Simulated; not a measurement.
# ZrSc: the cost of one run

Computed with an electronic-structure code (DFT PBE, scalar-relativistic, plane waves, PAW, unless a step's input says otherwise).

1 further run of the same task is left out (set aside as unsound or not needed).

### Step 1. Starting point

Symmetry: Pm-3m, No. 221, cubic system. Conventional cell: a = 3.211 Å, b = 3.211 Å, c = 3.211 Å, α = 90.00°, β = 90.00°, γ = 90.00°. Sc (site symmetry m-3m) has 8 Ru at 2.78 Å as nearest neighbours. Around Ru (site symmetry m-3m) lie 8 Sc at 2.78 Å.

As a file:

```
Sc Ru
1.0
     3.21083    0.00000    0.00000
     0.00000    3.21083    0.00000
     0.00000    0.00000    3.21083
Sc Ru
1 1
Direct
  0.50000 0.50000 0.50000
  0.00000 0.00000 0.00000
```

It goes back to an entry of the Materials Project, which need not be the stable form.

This cell was relaxed beforehand with the same method: volume 16.55 Å³/atom, gap on the mesh none (metal).

### Step 2. Swap Ru → Zr

The start of ZrSc: fractional positions of relaxed ScRu, cell scaled by 1.063, a guess from tabulated radii.

### Step 3. Probe: one point at the start (ZrSc)

File input.yaml:

```yaml
crystal:
  lattice:
    - [3.412789675, 0.0, 0.0]
    - [0.0, 3.412789675, 0.0]
    - [0.0, 0.0, 3.412789675]
  atoms:
    - { symbol: Sc, position: [0.5, 0.5, 0.5] }
    - { symbol: Zr, position: [0.0, 0.0, 0.0] }
basis:
  ecutwfc: 420
kpoints:
  mp_grid: { grid: [6, 6, 6] }
hamiltonian:
  xc: pbe
scf:
  occupations: { method: gaussian, width: 0.1 }
output:
  forces: true
  stress: true
  eigenvalues: true
```

What time and memory should one allow on 1 thread of an Arm CPU, shared host?

About 1.2 s, with a peak of 0.3 GiB.
